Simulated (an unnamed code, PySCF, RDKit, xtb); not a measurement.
# Isomers of SnNH2F3, a sample narrowed down, part 2 of 2

Which of a sample of isomers of SnNH2F3 is the most stable in the gas at 298.15 K, and what are its properties? The sample is small against all isomers, and the most stable one of this formula need not be in it.

xtb, the unnamed code and PySCF; isolated molecules.

## (12) c789bt at CCSD(T)/def2-SVP

The input, input.yaml:

```yaml
crystal:
  periodic: [false, false, false]
  atoms:
    - symbol: F
      position_ang: [-2.445620, 0.178237, 0.823720]
    - symbol: F
      position_ang: [-0.787575, 2.694595, 1.064873]
    - symbol: F
      position_ang: [0.056658, 0.218094, 2.583716]
    - symbol: N
      position_ang: [-0.427187, -1.668544, 0.628778]
    - symbol: Sn
      position_ang: [-0.587013, 0.764066, 0.827653]
    - symbol: H
      position_ang: [-1.201981, -2.241411, 0.270535]
    - symbol: H
      position_ang: [0.096383, -2.203658, 1.333731]
basis:
  gaussian: {orbitals: def2-SVP}
magnetization: {spin_polarized: true, initial_magnetization: 2}
correlation: {method: ccsd_t, frozen_orbitals: {"N": 1, Sn: 4, F: 1, H: 0}}
scf: {omitted_lower_state_checks: [cluster_reference]}
```

The run is started by

```sh
dft run input.yaml --threads 2 --pin off --max-ram 5220MiB --events-out events.jsonl --progress --plain --runs-dir runs
```

What it wrote, cut to the lines that bear on the results:

```text
Warning: RAYON_NUM_THREADS=2 ignored (pool sized by the plan → 2); use --threads N
Functional definition: HF
  name "HF"
[...]
972 factors; integrals over basis functions are off by at most 1.1e-3 eV
[...]
mean field -15429.12194159 eV, -567.0097731190 hartree, gradient 2.3e-6 eV, S^2 2.018378; 0 other end points of the search recorded, 0 dependent functions left out
8 core orbitals not correlated: weight in the atoms' cores, before any rotation towards them, 1.000 or more for the frozen orbitals, at most 0.000 for the correlated occupied ones
reference -15429.12194159 eV, -567.0097731190 hartree; 22, 20 occupied and 62, 64 virtual orbitals, 972 factors
second order -21.78981461 eV of doubles, -0.00000000 eV of singles
cycle   1  -21.75217786 eV  change    3.8e-2 eV  update   1.2e-1
[...]
cycle  13  -22.40994250 eV  change   -2.2e-5 eV  update   2.5e-5
perturbative correction -0.39955930 eV, -0.0146835335 hartree
Total energy: -15451.93144340 eV, -567.8480068495 hartree
Checks for a lower state left out: cluster_reference
```

Run time: 31 s. Hardware: 2 threads of Intel Xeon 6975P-C (Granite Rapids), shared host; peak memory 0.94 GiB.

## (13) Putting it together

Energies in kcal/mol from c789b; G adds the thermal terms to the CCSD(T)/def2-SVP + MP2/def2-TZVPP - MP2/def2-SVP energy. The columns left of the relaxed level are at the tight-binding geometries.

```csv
label,SMILES,spin,r2SCAN-D4/def2-SVP,PBE0-D4/def2-SVP,HF/def2-SVP,MP2/def2-SVP,CCSD(T)/def2-SVP + MP2/def2-TZVPP - MP2/def2-SVP,G,share at equilibrium,T1
c789b,[NH2][Sn]([F])([F])[F],singlet,0.0,0.0,0.0,0.0,0.0,0.0,100.0 %,0.013
c789bt,[NH2][Sn]([F])([F])[F],triplet,105.7,53.2,33.6,62.3,64.0,60.2,< 0.1 %,0.015
```

Lowest found: c789b, `[NH2][Sn]([F])([F])[F]`, a singlet of point group Cs. Bond lengths: F1–Sn5 1.917 Å, F2–Sn5 1.911 Å, F3–Sn5 1.917 Å, N4–Sn5 1.999 Å, N4–H6 1.019 Å, N4–H7 1.020 Å. Angles: F1–Sn5–F2 104.6°, F1–Sn5–F3 108.9°, F1–Sn5–N4 112.2°, F2–Sn5–F3 104.6°, F2–Sn5–N4 113.8°, F3–Sn5–N4 112.1°, Sn5–N4–H6 111.4°, Sn5–N4–H7 111.4°, H6–N4–H7 108.6°.

```xyz
7

F    -2.7397    0.5174    1.4787
F    -0.2930    1.7978    0.2328
F    -0.0031    0.5465    2.9772
N    -0.3793   -1.4700    0.4578
Sn   -0.8465    0.2936    1.2741
H    -1.2133   -2.0237    0.2650
H     0.2370   -2.0094    1.0649
```

## (14) Density, orbitals and dipole (PBE0/def2-TZVPD)

The input, input.yaml:

```yaml
crystal:
  periodic: [false, false, false]
  atoms:
    - {symbol: F, position_ang: [-2.739695, 0.517359, 1.478738]}
    - {symbol: F, position_ang: [-0.292956, 1.797829, 0.232787]}
    - {symbol: F, position_ang: [-0.003074, 0.546542, 2.977240]}
    - {symbol: N, position_ang: [-0.379298, -1.469953, 0.457763]}
    - {symbol: Sn, position_ang: [-0.846498, 0.293607, 1.274080]}
    - {symbol: H, position_ang: [-1.213300, -2.023690, 0.264981]}
    - {symbol: H, position_ang: [0.236977, -2.009427, 1.064861]}
basis:
  gaussian: {orbitals: def2-TZVPD}
hamiltonian: {xc: {name: PBE0}}
output: {forces: true, orbitals: {seedname: orbitals}}
```

The run is started by

```sh
dft run input.yaml --threads 2 --pin off --max-ram 5220MiB --events-out events.jsonl --progress --plain --runs-dir runs
```

What it wrote, cut to the lines that bear on the results:

```text
Warning: RAYON_NUM_THREADS=2 ignored (pool sized by the plan → 2); use --threads N
[... 2 set-up lines as earlier in the session ...]
[...]
1360 factors; their error is unknown
[...]
mean field -15502.60730178 eV, -569.7103102959 hartree, gradient 2.4e-5 eV, S^2 0.000000; 0 other end points of the search recorded, 0 dependent functions left out
[...]
reference -15502.60735143 eV, -569.7103121203 hartree; 29, 29 occupied and 202, 202 virtual orbitals, 1360 factors
Total energy: -15502.60735143 eV, -569.7103121203 hartree
Atom 0 at    -2.739695     0.517359     1.478738 Å, force     0.545993    -0.051586    -0.061143 eV/Å
Atom 1 at    -0.292956     1.797829     0.232787 Å, force    -0.173625    -0.488397     0.327006 eV/Å
Atom 2 at    -0.003074     0.546542     2.977240 Å, force    -0.241907    -0.059777    -0.492746 eV/Å
Atom 3 at    -0.379298    -1.469953     0.457763 Å, force    -0.075450     0.060747     0.136387 eV/Å
Atom 4 at    -0.846498     0.293607     1.274080 Å, force    -0.072076     0.293855     0.127028 eV/Å
Atom 5 at    -1.213300    -2.023690     0.264981 Å, force     0.192281     0.124165     0.083131 eV/Å
Atom 6 at     0.236977    -2.009427     1.064861 Å, force    -0.175216     0.120992    -0.119664 eV/Å
Dipole moment:     0.071098    -0.769641    -0.115970 e Å
```

Wall time 6.6 s (2 threads of Intel Xeon 6975P-C (Granite Rapids), shared host); peak memory 0.65 GiB.

## (15) Frequencies after a tight-binding relaxation (GFN2-xTB)

The input, start.xyz:

```xyz
7
c789b
F     -2.739695     0.517359     1.478738
F     -0.292956     1.797829     0.232787
F     -0.003074     0.546542     2.977240
N     -0.379298    -1.469953     0.457763
Sn    -0.846498     0.293607     1.274080
H     -1.213300    -2.023690     0.264981
H      0.236977    -2.009427     1.064861
```

The run is started by

```sh
xtb start.xyz --gfn 2 --ohess tight
```

What it wrote, cut to the lines that bear on the results:

```text
* xtb version 6.7.1
[...]
          :  # basis functions                  28          :
[...]
          :  # electrons                        32          :
[...]
          :  Hamiltonian                  GFN2-xTB          :
[...]
          :  net charge                          0          :
          :  unpaired electrons                  0          :
[...]
   *** convergence criteria satisfied after 16 iterations ***
[...]
   *** GEOMETRY OPTIMIZATION CONVERGED AFTER 5 ITERATIONS ***
[...]
   *** convergence criteria satisfied after 3 iterations ***
[...]
         ::                     SUMMARY                     ::
         :::::::::::::::::::::::::::::::::::::::::::::::::::::
         :: total energy             -20.280243368730 Eh    ::
         :: gradient norm              0.000149818625 Eh/a0 ::
         :: HOMO-LUMO gap              3.555817210503 eV    ::
         ::.................................................::
         :: SCC energy               -20.324985371425 Eh    ::
         :: -> isotropic ES            0.017778620132 Eh    ::
         :: -> anisotropic ES         -0.001160353743 Eh    ::
         :: -> anisotropic XC          0.001675559089 Eh    ::
         :: -> dispersion             -0.003404610447 Eh    ::
         :: repulsion energy           0.044742002695 Eh    ::
         :: add. restraining           0.000000000000 Eh    ::
         :: total charge              -0.000000000000 e     ::
         :::::::::::::::::::::::::::::::::::::::::::::::::::::
[...]
        16        2.0000           -0.4785188             -13.0212 (HOMO)
        17                         -0.3478449              -9.4653 (LUMO)
[...]
     #   Z          covCN         q      C6AA      α(0)
     1   9 F        0.709    -0.247    11.739     4.046
     2   9 F        0.710    -0.222    11.475     4.000
     3   9 F        0.709    -0.247    11.738     4.046
     4   7 N        2.545    -0.316    28.165     7.882
     5  50 Sn       2.985     0.599   360.186    37.371
     6   1 H        0.875     0.216     1.026     1.586
     7   1 H        0.875     0.216     1.026     1.586
[...]
          | TOTAL ENERGY              -20.280243368731 Eh   |
          | TOTAL ENTHALPY            -20.243494588399 Eh   |
          | TOTAL FREE ENERGY         -20.288023751995 Eh   |
          | GRADIENT NORM               0.000149820330 Eh/α |
[...]
```

## (16) Electronic excitations (TD-PBE0/def2-SVPD)

An in-house driver calls PySCF's response routines at TD-PBE0/def2-SVPD; it has no typed input.

What it wrote:

```text
coarse grid: 33992 points
cycle   1  E = -567.7810441541  dE = -2.207e+01  |g| = 2.582e+00  |ddm| = 1.115e+01
cycle   2  E = -564.9871099590  dE =  2.794e+00  |g| = 3.795e+00  |ddm| = 1.128e+01
cycle   3  E = -568.9326696704  dE = -3.946e+00  |g| = 1.283e+00  |ddm| = 5.329e+00
cycle   4  E = -569.2530237821  dE = -3.204e-01  |g| = 3.706e-01  |ddm| = 1.809e+00
cycle   5  E = -569.2766109320  dE = -2.359e-02  |g| = 6.349e-02  |ddm| = 4.493e-01
cycle   6  E = -569.2776237677  dE = -1.013e-03  |g| = 1.806e-02  |ddm| = 7.249e-02
cycle   7  E = -569.2777067329  dE = -8.297e-05  |g| = 5.541e-03  |ddm| = 3.253e-02
cycle   8  E = -569.2777105439  dE = -3.811e-06  |g| = 3.488e-03  |ddm| = 6.935e-03
cycle   9  E = -569.2777127077  dE = -2.164e-06  |g| = 2.804e-04  |ddm| = 3.379e-03
final grid: 70592 points
cycle  10  E = -569.2777449261  dE = -2.180e-07  |g| = 4.200e-04  |ddm| = 1.703e-03
cycle  11  E = -569.2777448718  dE =  5.433e-08  |g| = 6.959e-04  |ddm| = 9.849e-04
cycle  12  E = -569.2777449585  dE = -8.675e-08  |g| = 4.292e-05  |ddm| = 5.952e-04
cycle  13  E = -569.2777449588  dE = -2.185e-10  |g| = 2.439e-05  |ddm| = 5.099e-05
converged SCF energy = -569.2777449588

Static polarisability (au): isotropic 42.938, principal 40.340 40.437 48.037

Singlet excitations
state   eV       nm        f      main configurations
  1   5.0557    245.2   0.04559   H->L 0.97
  2   7.0616    175.6   0.00099   H-2->L 0.94
  3   7.1756    172.8   0.02750   H-1->L 0.41, H-3->L 0.40, H-5->L 0.15
  4   7.2492    171.0   0.01092   H-4->L 0.69, H-6->L 0.26
  5   7.3283    169.2   0.09676   H-1->L 0.49, H-3->L 0.24, H-5->L 0.18
  6   7.4196    167.1   0.03847   H-6->L 0.70, H-4->L 0.22
  7   7.4271    166.9   0.05501   H-5->L 0.63, H-3->L 0.30
  8   7.9426    156.1   0.00575   H->L+1 0.98

Triplet excitations (Tamm-Dancoff, eV): 4.3206 6.5048 6.6609
```

The roots found:

```csv
excited state,energy (eV),strength
1,5.056,0.0456
2,7.062,0.0010
3,7.176,0.0275
4,7.249,0.0109
5,7.328,0.0968
6,7.420,0.0385
7,7.427,0.0550
8,7.943,0.0057
```

## (17) The cation at the same geometry (PBE0/def2-TZVPD)

The input, input.yaml:

```yaml
crystal:
  periodic: [false, false, false]
  atoms:
    - {symbol: F, position_ang: [-2.739695, 0.517359, 1.478738]}
    - {symbol: F, position_ang: [-0.292956, 1.797829, 0.232787]}
    - {symbol: F, position_ang: [-0.003074, 0.546542, 2.977240]}
    - {symbol: "N", position_ang: [-0.379298, -1.469953, 0.457763]}
    - {symbol: Sn, position_ang: [-0.846498, 0.293607, 1.274080]}
    - {symbol: H, position_ang: [-1.213300, -2.023690, 0.264981]}
    - {symbol: H, position_ang: [0.236977, -2.009427, 1.064861]}
basis:
  gaussian: {orbitals: def2-TZVPD}
total_charge: 1
hamiltonian: {xc: pbe0}
magnetization: {spin_polarized: true, initial_magnetization: 1}
```

The run is started by

```sh
dft run input.yaml --threads 2 --pin off --max-ram 5220MiB --events-out events.jsonl --progress --plain --runs-dir runs
```

What it wrote:

```text
Warning: RAYON_NUM_THREADS=2 ignored (pool sized by the plan → 2); use --threads N
[... 2 set-up lines as earlier in the session ...]
  parameter a = 0.25
  parameter kappa = 0.804
  parameter beta = 0.06672455060314922
  exchange = (1 - a)*pbe_x(kappa = kappa, mu = beta*pi^2/3) + a*exact_x
  correlation = pbe_c(beta = beta)
1360 factors; their error is unknown
mean field evaluation 1: about -15474.6258 eV, gradient 7.5e1 eV
mean field evaluation 2: about -15398.4144 eV, gradient 1.6e2 eV
mean field evaluation 4: about -15490.8746 eV, gradient 7.0e0 eV
mean field evaluation 8: about -15491.0397 eV, gradient 9.7e-2 eV
mean field evaluation 16: about -15491.1237 eV, gradient 7.4e-4 eV
mean field -15491.12368407 eV, -569.2882951289 hartree, gradient 3.2e-5 eV, S^2 0.755216; 0 other end points of the search recorded, 0 dependent functions left out
reference -15491.12373158 eV, -569.2882968749 hartree; 29, 28 occupied and 202, 203 virtual orbitals, 1360 factors
Total energy: -15491.12373158 eV, -569.2882968749 hartree
```

It took 9.3 s on 2 threads of Intel Xeon 6975P-C (Granite Rapids), shared host; peak memory 0.8 GiB.

Difference from the parent: 11.48 eV.

## (18) The anion at the same geometry (PBE0/def2-TZVPD)

input.yaml, as its differences from that of step 17:

```diff
@@ -12,4 +12,5 @@
   gaussian: {orbitals: def2-TZVPD}
-total_charge: 1
-hamiltonian: {xc: pbe0}
+scf: {lower_state_search: off}
 magnetization: {spin_polarized: true, initial_magnetization: 1}
+total_charge: -1
+hamiltonian: {xc: {name: PBE0}}
```

The run is started by

```sh
dft run input.yaml --threads 2 --pin off --max-ram 5220MiB --events-out events.jsonl --progress --plain --runs-dir runs
```

What it wrote, cut to the lines that bear on the results:

```text
Warning: RAYON_NUM_THREADS=2 ignored (pool sized by the plan → 2); use --threads N
[... 2 set-up lines as earlier in the session ...]
[...]
1360 factors; their error is unknown
[...]
mean field -15503.52824006 eV, -569.7441541535 hartree, gradient 8.0e-6 eV, S^2 0.751681; 0 other end points of the search recorded, 0 dependent functions left out
reference -15503.52828532 eV, -569.7441558164 hartree; 30, 29 occupied and 201, 202 virtual orbitals, 1360 factors
Total energy: -15503.52828532 eV, -569.7441558164 hartree
Checks for a lower state left out: stability, starts, cluster_reference, orbital_swaps, neighbouring_geometries, increment
```

Wall time 6 s (2 threads of Intel Xeon 6975P-C (Granite Rapids), shared host); peak memory 0.73 GiB.

Parent less the species with the added electron: 0.92 eV.

## (19) The triplet at the same geometry (PBE0/def2-TZVPD)

input.yaml, as its differences from that of step 18:

```diff
@@ -11,6 +11,8 @@
 basis:
-  gaussian: {orbitals: def2-TZVPD}
-scf: {lower_state_search: off}
-magnetization: {spin_polarized: true, initial_magnetization: 1}
-total_charge: -1
-hamiltonian: {xc: {name: PBE0}}
+  gaussian:
+    orbitals: def2-TZVPD
+magnetization:
+  spin_polarized: true
+  initial_magnetization: 2
+hamiltonian:
+  xc: {name: PBE0}
```

The run is started by

```sh
dft run input.yaml --threads 2 --pin off --max-ram 5220MiB --events-out events.jsonl --progress --plain --runs-dir runs
```

What it wrote, cut to the lines that bear on the results:

```text
Warning: RAYON_NUM_THREADS=2 ignored (pool sized by the plan → 2); use --threads N
[... 7 set-up lines as earlier in the session ...]
1360 factors; their error is unknown
mean field evaluation 1: about -15490.3386 eV, gradient 5.0e1 eV
mean field evaluation 2: about -15455.6294 eV, gradient 1.1e2 eV
mean field evaluation 4: about -15497.8407 eV, gradient 4.8e0 eV
mean field evaluation 8: about -15497.9854 eV, gradient 1.2e-1 eV
mean field evaluation 16: about -15498.0752 eV, gradient 3.1e-3 eV
mean field -15498.07518355 eV, -569.5437580228 hartree, gradient 5.8e-5 eV, S^2 2.005977; 0 other end points of the search recorded, 0 dependent functions left out
reference -15498.07524165 eV, -569.5437601578 hartree; 30, 28 occupied and 201, 203 virtual orbitals, 1360 factors
Total energy: -15498.07524165 eV, -569.5437601578 hartree
```

It took 8.1 s on 2 threads of Intel Xeon 6975P-C (Granite Rapids), shared host; peak memory 0.8 GiB.

It lies 4.53 eV above the singlet.

## (20) Outcome

What follows sums up all 2 parts.

```
                                                   quantity                                                                  value
                                     lowest structure found                                    [NH2][Sn]([F])([F])[F], singlet, Cs
                                              next finalist             [NH2][Sn]([F])([F])[F], triplet, 60.2 kcal/mol higher in G
                  share at equilibrium, among the finalists                                                                100.0 %
                                                     funnel  2 starts, 1 minima at GFN2-xTB, 2 screening runs, 2 relaxed, 2 ranked
harmonic wavenumbers, lowest and highest (PBE0-D4/def2-SVP)                                                       45 and 3655 cm⁻¹
                        rotational constants, same geometry                                          0.0946, 0.09168, 0.08716 cm⁻¹
                            dipole moment (PBE0/def2-TZVPD)                                                                 3.75 D
                              HOMO energy (PBE0/def2-TZVPD)                                                               -9.20 eV
                              LUMO energy (PBE0/def2-TZVPD)                                                               -2.78 eV
                            HOMO–LUMO gap (PBE0/def2-TZVPD)                                                                6.43 eV
                      lowest excitation (TD-PBE0/def2-SVPD)                                                    5.06 eV (f = 0.046)
               strongest of the states computed, same level                                                    7.33 eV (f = 0.097)
        lowest triplet excitation, same level, Tamm-Dancoff                                                                4.32 eV
                                 vertical ionisation energy                                                               11.48 eV
                                 vertical electron affinity                                                                0.92 eV
                              vertical triplet less singlet                                                               +4.53 eV
```

What this shows: The search ends on `[NH2][Sn]([F])([F])[F]`. Spin-orbit coupling, which matters for elements this heavy, is left out. Lowest found is not proven lowest: the search is finite, and each finalist counts with one conformer. Only 1 drawn pattern was tried, so whole families of isomers are missing, and the result ranks this sample alone.
